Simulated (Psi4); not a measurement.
# PBE/def2-SVP (core potential) run of InCl3 (SMILES [Cl][In]([Cl])[Cl])

What is the vertical singlet–triplet gap of InCl3 at PBE/def2-SVP (core potential)? 

The calculation is run with Psi4 1.11.

17 further runs of the same task are left out: 16 that didn't finish, 1 set aside as unsound or not needed.

## 1. The molecule

InCl3: 4 atoms, total charge 0, spin state singlet. As SMILES, `[Cl][In]([Cl])[Cl]`. Geometry: relaxed at PBE0-D4/def2-TZVP.

Bond lengths: Cl1–In2 2.293 Å, In2–Cl3 2.293 Å, In2–Cl4 2.293 Å. Angles: Cl1–In2–Cl3 120.0°, Cl1–In2–Cl4 120.0°, Cl3–In2–Cl4 120.0°.

## 2. Energy and gradient at PBE/def2-SVP (core potential)

Contents of calc.in:

```
memory 2200 mb

molecule {
  0 1
  Cl    -0.38342543     0.98549217     4.18309775
  In     0.02721206    -0.02796795    -0.01001555
  Cl     1.91977277    -3.75148430    -1.16274848
  Cl    -1.45886857     2.68019856    -3.04850618
  units bohr
  symmetry c1
  no_reorient
  no_com
}

set {
  basis def2-SVP
  puream true
  e_convergence 1e-09
  d_convergence 1e-08
  scf_type pk
  dft_radial_points 99
  dft_spherical_points 590
}

e, wfn = gradient("pbe", return_wfn=True)
```

Command:

```sh
psi4 -i calc.in -o calc.out -n 1
```

calc.out:

```text
[...]
    !!!  WARNING: ECP capability is in beta. Please check occupations closely.  !!!
[...]
  Running in c1 symmetry.
[...]
  Nuclear repulsion =  362.685155940967434
[...]
  Multiplicity = 1
[...]
  Nalpha       = 36
  Nbeta        = 36
[...]
    Number of basis functions: 80
[...]
   @RKS iter   1: -1569.78735115621157   -8.16542e-01   5.35819e-03 DIIS/ADIIS
[...]
   @RKS iter  10: -1569.87647354242517    0.00000e+00   4.06296e-09 DIIS
[...]
    Orbital Energies [Eh]
    ---------------------
    Doubly Occupied:
       1A   -100.649034     2A   -100.649016     3A   -100.648984
       4A     -9.183947     5A     -9.183934     6A     -9.183898
       7A     -7.012894     8A     -7.012884     9A     -7.012845
      10A     -7.005279    11A     -7.005270    12A     -7.005235
      13A     -7.004443    14A     -7.004434    15A     -7.004398
      16A     -4.549054    17A     -2.994966    18A     -2.988289
      19A     -2.988287    20A     -0.786610    21A     -0.786607
      22A     -0.786549    23A     -0.756704    24A     -0.756700
      25A     -0.726251    26A     -0.711186    27A     -0.711160
      28A     -0.425826    29A     -0.346059    30A     -0.346028
      31A     -0.312357    32A     -0.292358    33A     -0.292331
      34A     -0.291977    35A     -0.291965    36A     -0.286199
[...]
  @RKS Final Energy: -1569.87647354242517
   => Energetics <=
    Nuclear Repulsion Energy =            362.6851559409674337
    One-Electron Energy =               -2963.9042600710436091
    Two-Electron Energy =                1132.3202826168494539
    DFT Exchange-Correlation Energy =    -100.9776520291985236
    Empirical Dispersion Energy =           0.0000000000000000
    VV10 Nonlocal Energy =                  0.0000000000000000
    Total Energy =                      -1569.8764735424251739
[...]
 Multipole Moments:
 ------------------------------------------------------------------------------------
     Multipole            Electronic (a.u.)      Nuclear  (a.u.)        Total (a.u.)
 ------------------------------------------------------------------------------------
 L = 1.  Multiply by 2.5417464519 to convert [e a0] to [Debye]
 Dipole X            :         -1.8875062            1.8885923            0.0010861
 Dipole Y            :          2.0462457           -2.0458176            0.0004281
 Dipole Z            :          0.6881797           -0.6889940           -0.0008143
 Magnitude           :                                                    0.0014234
[...]
  -Total Gradient:
     Atom            X                  Y                   Z
    ------   -----------------  -----------------  -----------------
       1        0.001418336996    -0.003528769188    -0.014592242472
       2        0.000016124060    -0.000001607751    -0.000054768012
       3       -0.006607084969     0.012977782852     0.004055603881
       4        0.005177163992    -0.009456151183     0.010609059277
[...]
```

It took 24 s on 1 thread of Intel Xeon at 2.50GHz (Skylake/Cascade Lake), shared host; peak memory 0.62 GiB.

## 3. The triplet, same level

Contents of input.in:

```
memory 2.2 GB

molecule geom {
  0 3
  Cl
  In 1 R2
  Cl 2 R3 1 A3
  Cl 2 R4 3 A4 1 D4

  R2 = 2.29311
  R3 = 2.292941
  A3 = 119.98613
  R4 = 2.292933
  A4 = 120.02216
  D4 = -179.92967
  symmetry c1
  no_reorient
  no_com
}

set {
  basis                def2-SVP
  reference            uks
  puream               true
  e_convergence        1e-09
  d_convergence        1e-08
  scf_type             pk
  dft_radial_points    99
  dft_spherical_points 590
  maxiter              100
}

result, w = gradient("pbe", return_wfn=True)
oeprop(w, "QUADRUPOLE", "MULLIKEN_CHARGES", "MAYER_INDICES")
```

Command:

```sh
psi4 -n 1 input.in input.out
```

input.out (excerpt; [...] marks lines left out):

```text
[...]
    !!!  WARNING: ECP capability is in beta. Please check occupations closely.  !!!
[...]
  Running in c1 symmetry.
[...]
  Nuclear repulsion =  362.685177819238277
[...]
  Multiplicity = 3
[...]
  Nalpha       = 37
  Nbeta        = 35
[...]
    Number of basis functions: 80
[...]
   @UKS iter   1: -1569.60666909394217   -6.52082e-01   5.68261e-03 ADIIS/DIIS
[...]
   @UKS iter  28: -1569.72044451605825   -3.61524e-11   3.25054e-09 DIIS
[...]
   @S^2 Observed:                2.001388556E+00
[...]
  @UKS Final Energy: -1569.72044451605825
   => Energetics <=
    Nuclear Repulsion Energy =            362.6851778192382767
    One-Electron Energy =               -2964.3035612995313386
    Two-Electron Energy =                1132.8767215213092641
    DFT Exchange-Correlation Energy =    -100.9787825570743820
    Empirical Dispersion Energy =           0.0000000000000000
    VV10 Nonlocal Energy =                  0.0000000000000000
    Total Energy =                      -1569.7204445160582509
[...]
  -Total Gradient:
     Atom            X                  Y                   Z
    ------   -----------------  -----------------  -----------------
       1       -0.000031025344     0.000004725203     0.069844793159
       2        0.000167509091     0.000002275891     0.000028112729
       3       -0.000030858382     0.060514473460    -0.034951048793
       4       -0.000105200819    -0.060535370533    -0.034932217828
[...]
 Multipole Moments:
 ------------------------------------------------------------------------------------
     Multipole            Electronic (a.u.)      Nuclear  (a.u.)        Total (a.u.)
 ------------------------------------------------------------------------------------
 L = 1.  Multiply by 2.5417464519 to convert [e a0] to [Debye]
 Dipole X            :         -0.0245450            0.0255390            0.0009940
 Dipole Y            :          0.0012527           -0.0012502            0.0000025
 Dipole Z            :          0.0098639           -0.0098759           -0.0000120
 Magnitude           :                                                    0.0009941
 L = 2.  Multiply by 1.3450342976 to convert [e a0^2] to [Debye ang]
 Quadrupole XX       :        -43.6861841            0.0002845          -43.6858996
 Quadrupole XY       :         -0.2953129            0.2938009           -0.0015120
[...]
  Mulliken Charges: (a.u.)
   Center  Symbol    Alpha    Beta     Spin     Total
[...]
```

Run time: 48 s. Hardware: 1 thread of Intel Xeon at 2.50GHz (Skylake/Cascade Lake), shared host; peak memory 0.63 GiB.

## 4. Outcome

At PBE/def2-SVP (core potential):

| quantity | value |
| --- | --- |
| singlet: total energy | -1569.87647 Eh |
| singlet: dipole moment | 0.00 D |
| singlet: HOMO energy | -7.79 eV |
| singlet: LUMO energy | -3.61 eV |
| singlet: HOMO–LUMO gap | 4.18 eV |
| singlet: largest force on an atom | 0.778 eV/Å |
| triplet: total energy | -1569.72044 Eh |
| triplet: dipole moment | 0.00 D |
| triplet: HOMO energy (highest over α and β) | -3.54 eV |
| triplet: ⟨S²⟩ | 2.001 |
| triplet: largest force on an atom | 3.594 eV/Å |
| vertical energy of the triplet above the singlet | 4.246 eV |

**Reading.** At this shape the triplet lies 4.25 eV (410 kJ/mol) above the singlet. The largest force (singlet) is 0.78 eV/Å: the shape isn't a stationary point for this species at this level. Mulliken charges (triplet) run from -0.09 on Cl3 to +0.27 on In2.
